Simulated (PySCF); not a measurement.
**C3H8OSi: runs on many settings**

Which settings matter for C3H8OSi (`[SiH3]C[C@H]1CO1`), and how do bad ones show?

Programs: PySCF 2.14.0, with density-fitted response routines of our own. Each step states its level of theory. These are calculated values for one molecule, in the gas phase or a continuum, unless marked as measured. Atoms are numbered from 0 throughout.

### Step 1. Starting geometry

13 atoms, charge 0, multiplicity 1; geometry from: GFN2-xTB.

Bonds of the start (Å): Si0–C1 1.90, C1–C2 1.50, C2–C3 1.46, C3–O4 1.40, O4–C2 1.40, Si0–H5 1.46, Si0–H6 1.46, Si0–H7 1.46, C1–H8 1.09, C1–H9 1.09, C2–H10 1.09, C3–H11 1.08, C3–H12 1.08.

### Step 2. Ultraviolet spectrum: CAM-B3LYP/ANO-RCC-VDZP

Job settings and geometry (Å):

```
{"job": {"kind": "uv", "xc": "CAM-B3LYP", "basis": "ANO-RCC-VDZP", "nstates": 6, "ntriplets": 0, "tda": false, "scf": {"guess": "atom"}}, "charge": 0, "multiplicity": 1}
Si     1.828543     0.214609     0.281999
C      0.369022    -0.401678    -0.773945
C     -0.881860    -0.587777     0.041380
C     -1.785327     0.529645     0.318413
O     -2.123467    -0.475311    -0.595446
H      2.999871     0.345699    -0.583851
H      2.095823    -0.750774     1.349370
H      1.485749     1.509528     0.871632
H      0.621452    -1.350988    -1.249553
H      0.158020     0.303797    -1.578984
H     -0.831579    -1.384744     0.781748
H     -2.366640     0.547023     1.233377
H     -1.573997     1.501458    -0.113869
```

Level: TDDFT CAM-B3LYP/ANO-RCC-VDZP, vertical, gas phase, core orbitals frozen in the response.

Command:

```
OMP_NUM_THREADS=1 python probes_run.py task.json out
```

The driver reads the jobs from task.json and runs them one after another.

What it wrote:

```text
final grid: 99736 points
cycle   1  E = -483.4757032668  dE =  1.501e+00  |g| = 8.283e-01  |ddm| = 4.876e+00
cycle   2  E = -483.4551373034  dE =  2.057e-02  |g| = 9.279e-01  |ddm| = 1.657e+00
cycle   3  E = -483.6410449649  dE = -1.859e-01  |g| = 1.404e-01  |ddm| = 9.547e-01
cycle   4  E = -483.6444946520  dE = -3.450e-03  |g| = 4.895e-02  |ddm| = 1.414e-01
cycle   5  E = -483.6450131198  dE = -5.185e-04  |g| = 8.036e-03  |ddm| = 4.477e-02
cycle   6  E = -483.6450274090  dE = -1.429e-05  |g| = 3.109e-03  |ddm| = 1.020e-02
cycle   7  E = -483.6450296716  dE = -2.263e-06  |g| = 3.644e-04  |ddm| = 2.929e-03
cycle   8  E = -483.6450297249  dE = -5.331e-08  |g| = 1.062e-04  |ddm| = 7.883e-04
cycle   9  E = -483.6450297290  dE = -4.048e-09  |g| = 2.172e-05  |ddm| = 2.055e-04
cycle  10  E = -483.6450297291  dE = -1.538e-10  |g| = 1.176e-05  |ddm| = 4.923e-05
converged SCF energy = -483.6450297291

Static polarisability (au): isotropic 58.947, principal 52.718 56.303 67.820

Singlet excitations
state   eV       nm        f      main configurations
  1   7.4017    167.5   0.02006   H->L 0.87
  2   7.9315    156.3   0.01408   H-1->L 0.83
  3   8.0839    153.4   0.01263   H->L+2 0.69, H->L+1 0.25
  4   8.2500    150.3   0.02699   H->L+1 0.59, H->L+2 0.26
  5   8.5281    145.4   0.05479   H->L+3 0.42, H->L+4 0.25
  6   8.6033    144.1   0.02243   H-1->L+2 0.47, H-1->L+1 0.27, H->L+4 0.10
```

Wall time 19 s (1 thread of Intel Xeon Platinum 8259CL at 2.50GHz, shared host); peak memory 0.6 GiB.

Frontier orbitals and where they lie:

```csv
orbital,eV,atoms
HOMO−3,-11.16,"Si0 40 %, H6 20 %, H7 17 %"
HOMO−2,-10.92,"C1 27 %, Si0 21 %, O4 11 %"
HOMO−1,-9.75,"O4 28 %, C3 21 %, C2 21 %"
HOMO,-9.14,"O4 59 %, C3 9 %, C2 8 %"
LUMO,1.03,"Si0 17 %, H8 11 %, H10 10 %"
LUMO+1,1.85,"H11 33 %, H8 15 %, H9 11 %"
LUMO+2,1.93,"H10 27 %, H12 22 %, H9 8 %"
```

With each of the 6 states as a Gaussian band of 0.4 eV half-width at 1/e, the curve within the window shown has maxima at 147 nm (ε 4,100) L/(mol cm). Beyond the last state computed it falls off for lack of states. The curve at chosen wavelengths:

| nm | ε (L/mol/cm) |
| --- | --- |
| 139 | 1523 |
| 141 | 2481 |
| 142 | 2957 |
| 144 | 3722 |
| 146 | 4080 |
| 148 | 4007 |
| 149 | 3845 |
| 151 | 3370 |
| 153 | 2815 |
| 154 | 2541 |
| 156 | 2041 |
| 158 | 1640 |
| 160 | 1356 |
| 161 | 1257 |
| 163 | 1124 |
| 165 | 1041 |
| 167 | 963 |
| 168 | 916 |
| 170 | 796 |
| 172 | 651 |
| 173 | 573 |
| 175 | 423 |
| 177 | 291 |
| 179 | 188 |
| 180 | 147 |
| 182 | 86 |

Ground-state properties from the same run:

```csv
property,computed
dipole moment (D),1.58
polarisability (Å³),8.74
HOMO–LUMO gap (eV),10.17
−ε(HOMO) (eV),9.14
```

### Step 3. Shielding tensors: X3LYP/aug-pcSseg-1

Settings changed since step 2:

```diff
@@ -1,2 +1,2 @@
-{"job": {"kind": "uv", "xc": "CAM-B3LYP", "basis": "ANO-RCC-VDZP", "nstates": 6, "ntriplets": 0, "tda": false, "scf": {"guess": "atom"}}, "charge": 0, "multiplicity": 1}
+{"job": {"kind": "nmr", "xc": "X3LYP", "basis": "aug-pcSseg-1", "pop": false, "scf": {"level_shift": 0.9, "max_cycle": 91}, "gauge": [2, 0, 0]}, "charge": 0, "multiplicity": 1}
 Si     1.828543     0.214609     0.281999
```

Level: common gauge origin X3LYP/aug-pcSseg-1 NMR shielding, non-relativistic, gas phase.

What it wrote:

```text
final grid: 99736 points
cycle   1  E = -483.4612442467  dE =  6.785e-01  |g| = 9.258e-01  |ddm| = 4.455e+00
cycle   2  E = -483.6357900685  dE = -1.745e-01  |g| = 4.153e-01  |ddm| = 1.406e+00
cycle   3  E = -483.6615135901  dE = -2.572e-02  |g| = 1.595e-01  |ddm| = 5.769e-01
cycle   4  E = -483.6668816196  dE = -5.368e-03  |g| = 6.505e-02  |ddm| = 2.531e-01
cycle   5  E = -483.6681105417  dE = -1.229e-03  |g| = 2.739e-02  |ddm| = 1.321e-01
cycle   6  E = -483.6684600094  dE = -3.495e-04  |g| = 1.561e-02  |ddm| = 8.235e-02
cycle   7  E = -483.6685949605  dE = -1.350e-04  |g| = 9.817e-03  |ddm| = 5.001e-02
cycle   8  E = -483.6686530007  dE = -5.804e-05  |g| = 6.400e-03  |ddm| = 3.070e-02
cycle   9  E = -483.6686793779  dE = -2.638e-05  |g| = 4.314e-03  |ddm| = 1.952e-02
cycle  10  E = -483.6686918522  dE = -1.247e-05  |g| = 2.978e-03  |ddm| = 1.264e-02
cycle  11  E = -483.6686978940  dE = -6.042e-06  |g| = 2.090e-03  |ddm| = 8.690e-03
cycle  12  E = -483.6687008766  dE = -2.983e-06  |g| = 1.487e-03  |ddm| = 6.128e-03
cycle  13  E = -483.6687023727  dE = -1.496e-06  |g| = 1.090e-03  |ddm| = 4.354e-03
cycle  14  E = -483.6687031530  dE = -7.803e-07  |g| = 7.699e-04  |ddm| = 3.163e-03
cycle  15  E = -483.6687035507  dE = -3.977e-07  |g| = 5.565e-04  |ddm| = 2.313e-03
cycle  16  E = -483.6687037582  dE = -2.075e-07  |g| = 4.064e-04  |ddm| = 1.703e-03
cycle  17  E = -483.6687038679  dE = -1.097e-07  |g| = 2.954e-04  |ddm| = 1.257e-03
cycle  18  E = -483.6687039260  dE = -5.806e-08  |g| = 2.165e-04  |ddm| = 9.287e-04
cycle  19  E = -483.6687039569  dE = -3.090e-08  |g| = 1.597e-04  |ddm| = 6.880e-04
cycle  20  E = -483.6687039736  dE = -1.668e-08  |g| = 1.167e-04  |ddm| = 5.096e-04
cycle  21  E = -483.6687039825  dE = -8.960e-09  |g| = 8.602e-05  |ddm| = 3.767e-04
cycle  22  E = -483.6687039874  dE = -4.853e-09  |g| = 6.363e-05  |ddm| = 2.801e-04
cycle  23  E = -483.6687039900  dE = -2.640e-09  |g| = 4.720e-05  |ddm| = 2.080e-04
cycle  24  E = -483.6687039915  dE = -1.445e-09  |g| = 3.485e-05  |ddm| = 1.549e-04
cycle  25  E = -483.6687039923  dE = -7.952e-10  |g| = 2.585e-05  |ddm| = 1.156e-04
level shift removed, Fock matrix diagonalised once more
converged SCF energy = -483.6687039923

GIAO shielding tensors (ppm)
atom      isotropic    diamagn.    paramagn.     s11        s22        s33       span
  0 Si     426.158     993.029    -566.872    400.544    419.060    458.869     58.325
  1 C      188.099     447.207    -259.108    168.052    186.704    209.542     41.489
  2 C      162.545     483.510    -320.966     98.409    166.514    222.711    124.302
  3 C      139.046     316.477    -177.431    112.841    124.902    179.395     66.554
  4 O      253.493     308.939     -55.446    109.759    296.556    354.166    244.407
  5 H       42.753      95.206     -52.453     34.338     44.314     49.606     15.269
  6 H       33.555      82.662     -49.107     23.774     29.030     47.861     24.087
  7 H       24.247      67.474     -43.227     10.649     17.451     44.641     33.992
  8 H       40.310      92.232     -51.923     25.079     40.263     55.587     30.507
  9 H       39.771      88.736     -48.965     23.934     36.365     59.013     35.079
 10 H       35.879      77.580     -41.701      9.802     31.367     66.468     56.666
 11 H       10.787    -112.256     123.043    -14.268     -4.176     50.804     65.072
 12 H       32.844      63.550     -30.706      8.067     28.184     62.282     54.214
```

Wall time 39 s (1 thread of Intel Xeon Platinum 8259CL at 2.50GHz, shared host); peak memory 0.86 GiB.

The run ended normally, but its values are not to be used for the molecule: a common gauge origin replaces GIAOs, so the shieldings depend on where the origin lies.

### Step 4. Shielding tensors: HF/pcSseg-1

Settings changed since step 3:

```diff
@@ -1,2 +1,2 @@
-{"job": {"kind": "nmr", "xc": "X3LYP", "basis": "aug-pcSseg-1", "pop": false, "scf": {"level_shift": 0.9, "max_cycle": 91}, "gauge": [2, 0, 0]}, "charge": 0, "multiplicity": 1}
+{"job": {"kind": "nmr", "xc": "HF", "basis": "pcSseg-1", "pop": false}, "charge": 0, "multiplicity": 1}
 Si     1.828543     0.214609     0.281999
```

With the program's defaults for keys left out, this is: GIAO HF/pcSseg-1 NMR shielding, non-relativistic, gas phase.

What it wrote:

```text
final grid: 99736 points
cycle   1  E = -481.8544017386  dE =  9.730e-01  |g| = 6.095e-01  |ddm| = 3.017e+00
cycle   2  E = -481.9285174708  dE = -7.412e-02  |g| = 3.732e-01  |ddm| = 6.410e-01
cycle   3  E = -481.9536581422  dE = -2.514e-02  |g| = 6.994e-02  |ddm| = 2.534e-01
cycle   4  E = -481.9552133266  dE = -1.555e-03  |g| = 1.599e-02  |ddm| = 8.843e-02
cycle   5  E = -481.9552979002  dE = -8.457e-05  |g| = 3.924e-03  |ddm| = 2.507e-02
cycle   6  E = -481.9553051816  dE = -7.281e-06  |g| = 1.156e-03  |ddm| = 8.186e-03
cycle   7  E = -481.9553059558  dE = -7.742e-07  |g| = 3.203e-04  |ddm| = 3.056e-03
cycle   8  E = -481.9553060089  dE = -5.311e-08  |g| = 8.716e-05  |ddm| = 7.065e-04
cycle   9  E = -481.9553060127  dE = -3.861e-09  |g| = 2.491e-05  |ddm| = 1.669e-04
cycle  10  E = -481.9553060130  dE = -2.674e-10  |g| = 6.630e-06  |ddm| = 4.398e-05
converged SCF energy = -481.9553060130

GIAO shielding tensors (ppm)
atom      isotropic    diamagn.    paramagn.     s11        s22        s33       span
  0 Si     457.162     875.785    -418.623    433.847    446.473    491.166     57.319
  1 C      179.737     250.614     -70.877    159.622    178.357    201.233     41.611
  2 C      152.806     247.010     -94.204     99.977    161.346    197.096     97.119
  3 C      154.497     251.443     -96.946    114.579    157.854    191.059     76.480
  4 O      345.759     398.445     -52.685    184.302    390.568    462.408    278.105
  5 H       28.494      28.914      -0.421     25.057     25.952     34.471      9.414
  6 H       28.507      29.334      -0.827     25.142     26.672     33.708      8.566
  7 H       28.604      29.576      -0.972     24.818     27.542     33.452      8.634
  8 H       30.627      30.622       0.005     25.770     28.705     37.406     11.636
  9 H       31.816      31.508       0.308     26.595     30.342     38.510     11.915
 10 H       29.721      30.931      -1.210     22.574     28.280     38.310     15.735
 11 H       29.719      30.208      -0.489     24.346     26.201     38.609     14.263
 12 H       30.123      31.254      -1.131     25.461     27.835     37.073     11.612
```

Run time: 5.8 s. Hardware: 1 thread of Intel Xeon Platinum 8259CL at 2.50GHz, shared host; peak memory 0.72 GiB.

Shifts follow as δ = σ(reference) − σ, with reference shieldings (ppm) from runs at the same level and on the same kind of geometry: 1H TMS 32.15, 13C TMS 193.4, 29Si TMS 393.3, 17O H2O 334.7. The references are single molecules in the gas phase, so shifts against H2O, NH3, PH3, H3PO4 or CFCl3 are not on the usual liquid scales and can be off by tens of ppm. Atoms listed in one row are averaged.

```csv
atoms,environment,σ (ppm),δ (ppm)
C2,epoxide ring carbon,152.8,40.6
C3,epoxide ring carbon,154.5,38.9
C1,sp3 CH2 bonded to Si,179.7,13.6
"H5, H6, H7",hydrogen on a silicon bonded to C,28.53,3.62
H11,hydrogen on an epoxide ring carbon,29.72,2.43
H10,hydrogen on an epoxide ring carbon,29.72,2.43
H12,hydrogen on an epoxide ring carbon,30.12,2.03
H8,hydrogen on an sp3 CH2 bonded to Si,30.63,1.52
H9,hydrogen on an sp3 CH2 bonded to Si,31.82,0.34
Si0,"silicon bonded to C, 3 H",457.2,-63.9
O4,ether oxygen,345.8,-11.1
```

Ring of atoms C2, C3, O4: NICS(0) -47.0, NICS(1) -6.5, NICS(1)zz -21.7 ppm (means of both faces).

In rings of three or four atoms NICS is ruled by the nearby σ bonds, so it says little on aromaticity.

(Continued in part 2 of 2.)
